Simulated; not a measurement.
# ClGaH2O2: molecular dynamics

The plan is to follow the molecule's vibrations and see whether its bonds hold. The start is relaxed first. Runs: 150 steps of 0.5 fs under a Langevin thermostat at 3000 K; 150 steps of 0.5 fs under a Nosé-Hoover thermostat at 300 K.

All numbers below are computed with an electronic-structure code (RKS PBE/def2-SVP).

1 further run of the same task is left out (it didn't finish).

**1. The system as given**

Bond lengths: Ga1–Cl2 2.240 Å, Ga1–O3 1.790 Å, O3–H4 1.010 Å, Ga1–O5 1.790 Å, O5–H6 1.010 Å. Angles: Cl2–Ga1–O3 120.0°, Cl2–Ga1–O5 120.0°, O3–Ga1–O5 120.0°, Ga1–O3–H4 109.5°, Ga1–O5–H6 109.5°.

As a file:

```xyz
6

Ga    0.0000    0.0000    0.0000
Cl    0.0000    0.0000    2.2400
O     1.5501    0.0000   -0.8950
H     1.8500   -0.9519   -1.0499
O    -1.5501    0.0000   -0.8950
H    -2.0598   -0.8467   -0.6865
```

**2. Relaxing the start**

File input.yaml:

```yaml
crystal:
  periodic: [false, false, false]
  atoms:
    - { symbol: Ga, position_ang: [0.0, 0.0, 0.0] }
    - { symbol: Cl, position_ang: [0.0, 0.0, 2.24] }
    - { symbol: O, position_ang: [1.5501, 0.0, -0.895] }
    - { symbol: H, position_ang: [1.85, -0.9519, -1.0499] }
    - { symbol: O, position_ang: [-1.5501, 0.0, -0.895] }
    - { symbol: H, position_ang: [-2.0598, -0.8467, -0.6865] }
basis:
  gaussian: { orbitals: def2-SVP }
hamiltonian:
  xc: pbe
relax:
  f_tol: 0.02
  max_steps: 40
```

Run with:

```sh
$ dft run input.yaml --threads 1 --pin off --max-ram 2048MiB --backend cpu --events-out ev --progress --plain --runs-dir out
```

Output, cut to the lines that bear on the results:

```text
Warning: RAYON_NUM_THREADS=1 ignored (pool sized by the plan → 1); use --threads N
[...]
Functional definition: PBE
[...]
952 factors; their error is unknown
[...]
mean field -68998.66813881 eV, -2535.6542851242 hartree, gradient 1.5e-5 eV, S^2 0.000000; 0 other end points of the search recorded, 0 dependent functions left out
[...]
reference -68998.66817561 eV, -2535.6542864764 hartree; 33, 33 occupied and 55, 55 virtual orbitals, 952 factors
relax step   1: F+E_penalty+E_count = -68998.66813881 eV  Δ(F+E_penalty+E_count) = +0.000e0 eV  max|allowed force component| = 1.396e0 eV/Å  Δτ_max = 0.0000 Å  (27 SCF iters, accepted)
[...]
relax step   3: F+E_penalty+E_count = -68998.83602360 eV  Δ(F+E_penalty+E_count) = -5.275e-2 eV  max|allowed force component| = 1.051e0 eV/Å  Δτ_max = 0.0561 Å  (25 SCF iters, accepted)
[...]
relax step   5: F+E_penalty+E_count = -68998.97025241 eV  Δ(F+E_penalty+E_count) = -3.441e-2 eV  max|allowed force component| = 1.825e-1 eV/Å  Δτ_max = 0.0528 Å  (28 SCF iters, accepted)
[...]
relax step   7: F+E_penalty+E_count = -68999.07906775 eV  Δ(F+E_penalty+E_count) = -2.766e-2 eV  max|allowed force component| = 3.909e-1 eV/Å  Δτ_max = 0.2000 Å  (31 SCF iters, accepted)
[...]
relax step   8: F+E_penalty+E_count = -68999.09503872 eV  Δ(F+E_penalty+E_count) = -1.597e-2 eV  max|allowed force component| = 6.523e-2 eV/Å  Δτ_max = 0.0618 Å  (29 SCF iters, accepted)
[...]
relax step   9: F+E_penalty+E_count = -68999.09530542 eV  Δ(F+E_penalty+E_count) = -2.667e-4 eV  max|allowed force component| = 2.918e-3 eV/Å  Δτ_max = 0.0100 Å  (27 SCF iters, accepted)
952 factors; their error is unknown
mean field -68999.09530542 eV, -2535.6699832078 hartree, gradient 7.0e-5 eV, S^2 0.000000; 1 other end points of the search recorded, 0 dependent functions left out
[...]
reference -68999.09533998 eV, -2535.6699844776 hartree; 33, 33 occupied and 55, 55 virtual orbitals, 952 factors
Total energy: -68999.09533998 eV, -2535.6699844776 hartree
Atom 0 at     0.065707    -0.234712     0.096721 Å, force    -0.001138     0.000084     0.002918 eV/Å
Atom 1 at    -0.201240     0.162827     2.192456 Å, force    -0.000396     0.000207    -0.000217 eV/Å
Atom 2 at     1.728786    -0.296963    -0.556614 Å, force     0.002851    -0.000158     0.000822 eV/Å
Atom 3 at     1.706300    -0.486106    -1.514301 Å, force     0.000616     0.000165    -0.002471 eV/Å
Atom 4 at    -1.332853    -0.502244    -0.995722 Å, force    -0.002875    -0.000636    -0.000999 eV/Å
Atom 5 at    -2.176500    -0.441402    -0.508939 Å, force     0.000942     0.000338    -0.000053 eV/Å
Dipole moment:    -0.253119    -0.059734    -0.252152 e Å
```

Run time: 11 s. Hardware: 1 thread of Intel Xeon 6975P-C (Granite Rapids), shared host; peak memory 0.14 GiB.

Relaxation path:

| step | energy from step 1 (eV) | largest force component (eV/Å) |
| --- | --- | --- |
| 1 | 0.0000 | 1.3965 |
| 2 | -0.1151 | 1.5402 |
| 3 | -0.1679 | 1.0513 |
| 4 | -0.2677 | 0.5579 |
| 5 | -0.3021 | 0.1825 |
| 6 | -0.3833 | 0.2664 |
| 7 | -0.4109 | 0.3909 |
| 8 | -0.4269 | 0.0652 |
| 9 | -0.4272 | 0.0029 |

Step 1 is the start.

After: Bond lengths: Ga1–Cl2 2.150 Å, Ga1–O3 1.788 Å, O3–H4 0.976 Å, Ga1–O5 1.795 Å, O5–H6 0.976 Å. Angles: Cl2–Ga1–O3 118.6°, Cl2–Ga1–O5 121.6°, O3–Ga1–O5 119.8°, Ga1–O3–H4 110.1°, Ga1–O5–H6 111.1°.

**3. Run 1**

150 steps of 0.5 fs under a Langevin thermostat at 3000 K, from the relaxed start.

File input.yaml:

```yaml
crystal:
  periodic: [false, false, false]
  atoms:
    - { symbol: Ga, position_ang: [0.065707, -0.234712, 0.096721] }
    - { symbol: Cl, position_ang: [-0.20124, 0.162827, 2.192456] }
    - { symbol: O, position_ang: [1.728786, -0.296963, -0.556614] }
    - { symbol: H, position_ang: [1.7063, -0.486106, -1.514301] }
    - { symbol: O, position_ang: [-1.332853, -0.502244, -0.995722] }
    - { symbol: H, position_ang: [-2.1765, -0.441402, -0.508939] }
basis:
  gaussian: { orbitals: def2-SVP }
hamiltonian:
  xc: pbe
md:
  timestep: 0.5
  n_steps: 150
  ensemble: nvt_langevin
  temperature: 3000.0
  initial_velocities: maxwell_boltzmann
  seed: 375507
  friction: 0.5
```

Run with:

```sh
$ dft run input.yaml --threads 1 --pin off --max-ram 2048MiB --backend cpu --events-out ev --progress --plain --runs-dir out
```

Output, cut to the lines that bear on the results:

```text
Warning: RAYON_NUM_THREADS=1 ignored (pool sized by the plan → 1); use --threads N
[...]
[... 1 set-up line as earlier in the session ...]
[...]
952 factors; their error is unknown
[...]
mean field -68999.09530049 eV, -2535.6699830263 hartree, gradient 7.4e-5 eV, S^2 0.000000; 0 other end points of the search recorded, 0 dependent functions left out
[...]
reference -68999.09533500 eV, -2535.6699842947 hartree; 33, 33 occupied and 55, 55 virtual orbitals, 952 factors
md step     0: t =     0.00 fs  T =  2500.0 K  F+E_penalty+E_count = -68999.09530049 eV  E_kin = 1.938900 eV  (26 SCF iters)
[...]
md step    19: t =     9.50 fs  T =  2498.9 K  F+E_penalty+E_count = -68998.75507525 eV  E_kin = 1.938037 eV  (27 SCF iters)
[...]
md step    38: t =    19.00 fs  T =  2840.0 K  F+E_penalty+E_count = -68998.69633225 eV  E_kin = 2.202575 eV  (26 SCF iters)
[...]
md step    57: t =    28.50 fs  T =  2213.7 K  F+E_penalty+E_count = -68998.82065697 eV  E_kin = 1.716895 eV  (26 SCF iters)
[...]
md step    74: t =    37.00 fs  T =  2448.8 K  F+E_penalty+E_count = -68997.98041970 eV  E_kin = 1.899203 eV  (26 SCF iters)
md step    75: t =    37.50 fs  T =  1777.2 K  F+E_penalty+E_count = -68998.10638915 eV  E_kin = 1.378357 eV  (26 SCF iters)
```

**4. The output, continued: dynamics from the start**

Output, continued, cut to the lines that bear on the results:

```text
md step    76: t =    38.00 fs  T =  2046.2 K  F+E_penalty+E_count = -68998.24857054 eV  E_kin = 1.586935 eV  (26 SCF iters)
[...]
md step    94: t =    47.00 fs  T =  2879.0 K  F+E_penalty+E_count = -68998.00576119 eV  E_kin = 2.232870 eV  (26 SCF iters)
[...]
md step   112: t =    56.00 fs  T =  2557.4 K  F+E_penalty+E_count = -68998.53960415 eV  E_kin = 1.983418 eV  (26 SCF iters)
[...]
md step   130: t =    65.00 fs  T =  4181.8 K  F+E_penalty+E_count = -68998.32783891 eV  E_kin = 3.243234 eV  (26 SCF iters)
[...]
md step   148: t =    74.00 fs  T =  2731.4 K  F+E_penalty+E_count = -68997.67158529 eV  E_kin = 2.118380 eV  (25 SCF iters)
[...]
md step   149: t =    74.50 fs  T =  2895.3 K  F+E_penalty+E_count = -68997.61509721 eV  E_kin = 2.245450 eV  (26 SCF iters)
[...]
md step   150: t =    75.00 fs  T =  2161.6 K  F+E_penalty+E_count = -68997.49332198 eV  E_kin = 1.676472 eV  (28 SCF iters)
Total energy: -68997.49335800 eV, -2535.6111127259 hartree
Atom 0 at     0.115109    -0.074543     0.122865 Å, force    -5.223043     0.319425     4.581427 eV/Å
Atom 1 at     0.049114     0.092649     2.331382 Å, force     0.026385    -0.087447    -1.054508 eV/Å
Atom 2 at     1.410750    -0.121931    -0.812153 Å, force     6.977108    -0.185601    -3.605497 eV/Å
Atom 3 at     1.449786    -0.466386    -1.718192 Å, force    -0.259108     0.125780     0.108534 eV/Å
Atom 4 at    -1.210185    -0.102196    -1.074273 Å, force    -4.591281    -3.186794     2.143676 eV/Å
Atom 5 at    -2.021683    -0.787036    -0.581178 Å, force     3.069939     3.014636    -2.173632 eV/Å
Dipole moment:    -0.131755    -0.312613    -0.204949 e Å
```

Run time: 2.6 min. Hardware: 1 thread of Intel Xeon 6975P-C (Granite Rapids), shared host; peak memory 0.15 GiB.

**5. The trajectory**

One step in 11; energies are changes from step 0:

| time (fs) | T (K) | potential energy change (meV/atom) |
| --- | --- | --- |
| 0.0 | 2500 | 0.0 |
| 5.5 | 4189 | 84.8 |
| 11.0 | 1844 | 58.5 |
| 16.5 | 2189 | 101.5 |
| 22.0 | 2622 | 116.7 |
| 27.5 | 2411 | 50.1 |
| 33.0 | 2112 | 158.8 |
| 38.5 | 2309 | 120.2 |
| 44.0 | 4668 | 123.2 |
| 49.5 | 2529 | 284.4 |
| 55.0 | 3649 | 72.5 |
| 60.5 | 2255 | 130.8 |
| 66.0 | 2635 | 180.5 |
| 71.5 | 3431 | 293.9 |
| 75.0 | 2162 | 267.0 |

time (fs), T (K) and a bar:
```
      0.0       2500 #########
      3.5       4202 ######################
      6.5       1541 ##
     10.0       1953 #####
     13.0       3960 ####################
     16.5       2189 #######
     19.5       3617 #################
     23.0       1381 #
     26.0       2643 ##########
     29.5       1810 ####
     32.5       3396 ################
     36.0       2320 ########
     39.0       3156 ##############
     42.5       4957 ###########################
     45.5       2524 #########
     49.0       2456 #########
     52.0       2797 ###########
     55.5       2723 ###########
     58.5       3160 ##############
     62.0       1305 
     65.0       4182 ######################
     68.5       5306 ##############################
     71.5       3431 ################
     75.0       2162 ######
```

**6. Positions and forces**

Positions (Å) and forces (eV/Å):

```xyz
6
time_fs=9.5 T=2499 dE=0.3402
Ga    0.061   -0.238    0.057   -0.401    0.686    2.586
Cl   -0.143    0.157    2.171   -0.005   -0.014   -0.097
O     1.608   -0.282   -0.727    0.557   -0.875   -1.716
H     1.229   -0.732   -1.544    1.218    0.510    0.302
O    -1.295   -0.466   -0.991   -3.244   -0.010   -0.451
H    -2.230   -0.329   -0.606    1.876   -0.297   -0.624
6
time_fs=19.0 T=2840 dE=0.3990
Ga    0.024   -0.206    0.074    2.232    0.822    1.946
Cl   -0.024    0.170    2.256   -0.190   -0.155   -0.809
O     1.690   -0.151   -0.666   -1.256   -2.112   -1.370
H     1.473   -0.890   -1.369    1.057    1.727    1.134
O    -1.315   -0.389   -1.005   -2.608   -0.048    0.082
H    -2.137   -0.280   -0.435    0.765   -0.233   -0.984
6
time_fs=28.0 T=2165 dE=0.2609
Ga    0.067   -0.194    0.085    2.227    0.212    1.051
Cl    0.038    0.155    2.228   -0.193   -0.044   -0.317
O     1.699   -0.162   -0.635    0.658   -0.632   -0.468
H     1.916   -0.827   -1.341   -0.469    0.674    0.598
O    -1.272   -0.323   -0.999   -1.288   -0.175   -0.728
H    -2.017   -0.309   -0.380   -0.935   -0.036   -0.137
6
time_fs=37.5 T=1777 dE=0.9889
Ga    0.076   -0.179    0.080    2.041   -0.095   -0.509
Cl    0.039    0.149    2.215   -0.209   -0.017   -0.126
O     1.686   -0.210   -0.750    0.890   -1.982   -0.479
H     2.058   -1.120   -1.077   -1.129    2.131    0.842
O    -1.323   -0.245   -1.030   -2.757   -0.082    4.264
H    -1.945   -0.262   -0.072    1.165    0.046   -3.991
6
time_fs=47.0 T=2879 dE=1.0895
Ga    0.076   -0.090    0.070    0.946    0.292    1.714
Cl    0.032    0.130    2.288   -0.195   -0.068   -0.993
O     1.638   -0.114   -0.752    0.978   -4.735   -2.156
H     1.605   -1.195   -1.217    0.296    4.560    1.737
O    -1.260   -0.172   -1.062   -2.427    0.181    1.372
H    -1.991   -0.069   -0.356    0.402   -0.232   -1.674
6
time_fs=56.0 T=2557 dE=0.5557
Ga    0.079   -0.067    0.108   -0.595    0.883    0.976
Cl    0.100    0.142    2.270   -0.222   -0.027   -0.312
O     1.608   -0.086   -0.791    0.223   -0.761   -0.069
H     1.329   -0.967   -1.137    1.065   -0.011   -0.884
O    -1.280   -0.160   -1.062   -2.450    0.356    1.608
H    -2.171   -0.013   -0.545    1.979   -0.439   -1.319
6
time_fs=65.5 T=4938 dE=0.9735
Ga    0.095   -0.065    0.119   -2.680    0.379    1.181
Cl    0.137    0.173    2.295   -0.204   -0.056   -0.696
O     1.518   -0.163   -0.760    3.624   -2.599   -4.974
H     1.458   -0.771   -1.682    0.019    2.461    3.493
O    -1.271   -0.101   -1.117    2.184    0.624   -0.301
H    -1.909   -0.376   -0.501   -2.943   -0.809    1.298
6
time_fs=75.0 T=2162 dE=1.6020
Ga    0.115   -0.074    0.123   -5.223    0.319    4.581
Cl    0.049    0.093    2.331    0.026   -0.087   -1.054
O     1.411   -0.122   -0.812    6.977   -0.186   -3.606
H     1.450   -0.466   -1.718   -0.259    0.126    0.108
O    -1.210   -0.102   -1.074   -4.591   -3.187    2.144
H    -2.022   -0.787   -0.581    3.070    3.015   -2.174
```

Reading of run 1. Against a set 3000 K the second half averages 3090 K with a spread of 1040 K. A friction of 0.5 per fs wipes out velocities within 2 fs: the temperature is held, but the motion is overdamped and says nothing of rates. The bonds all hold.

(Part 1 of 2 ends here.)
